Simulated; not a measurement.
A first try at a ladder of methods at one geometry of CH8BNSi, SMILES BCN[SiH3], using the program through its Python package.

Input file `ch8bnsi.xyz`:
```text
12

B    -1.90820    0.76040    0.61690
C    -0.74730    0.22590   -0.25030
N     0.37730   -0.01570    0.60330
Si    1.88640   -0.52830   -0.38390
H    -2.97470    1.06320    0.05400
H    -1.84840    0.98910    1.76870
H    -0.46650    0.98840   -1.02030
H    -1.03480   -0.69540   -0.75000
H     0.18830   -0.80680    1.28690
H     2.95730   -0.82710    0.52200
H     1.44940   -1.75110   -1.11340
H     2.19810    0.54220   -1.29980
```

Script `methods_ch8bnsi.py`:
```python
"""One geometry of CH8BNSi, method by method."""

from pathlib import Path

import dft as az
import numpy as np

geometry = az.Crystal.molecule_from_extxyz("ch8bnsi.xyz")

calc = geometry.calculation().basis(gaussian="cc-pVDZ").basis(500)

print("functional    E (Ha)        dipole (D)   HOMO (eV)  LUMO (eV)")
for name in ["pbe0", "b3lyp", "r2scan0", "lda"]:
    data = calc.functional(name).forces().orbitals().run(runs_dir="runs").report
    lines = Path(data["orbitals_path"]).read_text().splitlines()
    field_of = lambda key: [line.split("=")[1].strip() for line in lines if line.startswith(key)]
    orbitals = [(27.211386 * float(e), s, float(n)) for e, s, n in zip(field_of("Ene="), field_of("Spin="), field_of("Occup="))]
    homo = max(e for e, _, n in orbitals if n > 0.5)
    lumo = min(e for e, _, n in orbitals if n < 0.5)
    dipole = 4.803205 * np.linalg.norm(data["charge_distribution"]["dipole_moment_e_ang"])
    print(f"{name:10s} {data['free_energy_ev'] / 27.211386246:14.6f} {dipole:9.3f} {homo:11.3f} {lumo:10.3f}")
```

```console
$ python methods_ch8bnsi.py
functional    E (Ha)        dipole (D)   HOMO (eV)  LUMO (eV)
Traceback (most recent call last):
  File "methods_ch8bnsi.py", line 14, in <module>
    data = calc.functional(name).forces().orbitals().run(runs_dir="runs").report
           ~~~~~~~~~~~~~~~~~~~~~~~~~~~~~~~~~~~~~~~~~~~~~^^^^^^^^^^^^^^^^^
  ...
dft.RefusalError: invalid value for `basis.gaussian`: such a run doesn't read basis.ecutwfc; remove what it names
$ echo $?
1
```
(Library frames cut from the traceback.)

Find the fault and give the corrected script.

The fault: a plane-wave cutoff beside a Gaussian basis. The change:

`methods_ch8bnsi.py`
```python
"""One geometry of CH8BNSi, method by method."""

from pathlib import Path

import dft as az
import numpy as np

geometry = az.Crystal.molecule_from_extxyz("ch8bnsi.xyz")

calc = geometry.calculation().basis(gaussian="cc-pVDZ")

print("functional    E (Ha)        dipole (D)   HOMO (eV)  LUMO (eV)")
for name in ["pbe0", "b3lyp", "r2scan0", "lda"]:
    data = calc.functional(name).forces().orbitals().run(runs_dir="runs").report
    lines = Path(data["orbitals_path"]).read_text().splitlines()
    field_of = lambda key: [line.split("=")[1].strip() for line in lines if line.startswith(key)]
    orbitals = [(27.211386 * float(e), s, float(n)) for e, s, n in zip(field_of("Ene="), field_of("Spin="), field_of("Occup="))]
    homo = max(e for e, _, n in orbitals if n > 0.5)
    lumo = min(e for e, _, n in orbitals if n < 0.5)
    dipole = 4.803205 * np.linalg.norm(data["charge_distribution"]["dipole_moment_e_ang"])
    print(f"{name:10s} {data['free_energy_ev'] / 27.211386246:14.6f} {dipole:9.3f} {homo:11.3f} {lumo:10.3f}")
```

With that change:

```console
$ python methods_ch8bnsi.py
functional    E (Ha)        dipole (D)   HOMO (eV)  LUMO (eV)
pbe0          -411.684611     1.120      -6.376     -1.289
b3lyp         -411.990894     1.100      -6.102     -1.515
r2scan0       -411.844696     1.131      -6.572     -1.042
lda           -409.620916     1.104      -5.050     -2.637
```

Total energies depend on the basis set; only differences at equal settings carry meaning. The geometry is a force-field or estimated start, not a minimum of this method, and the basis set is short of its limit. A lower total doesn't mark the better method: functionals have no common bound, and MP2 and coupled cluster aren't variational. b3lyp holds the VWN-RPA fit, as in Gaussian; the form of ORCA and Turbomole is b3lyp5. Levels such as HOMO and LUMO are orbital energies: with these approximate functionals they aren't the ionisation energy and electron affinity, and their gap isn't the fundamental gap. For Al to Cl the sets with a tight d function, cc-pV(X+d)Z, are usual. Run time: 32 s on 1 thread of Intel(R) Xeon(R) Platinum 8259CL CPU @ 2.50GHz (Skylake/Cascade Lake) (shared host), peak memory 0.28 GiB.
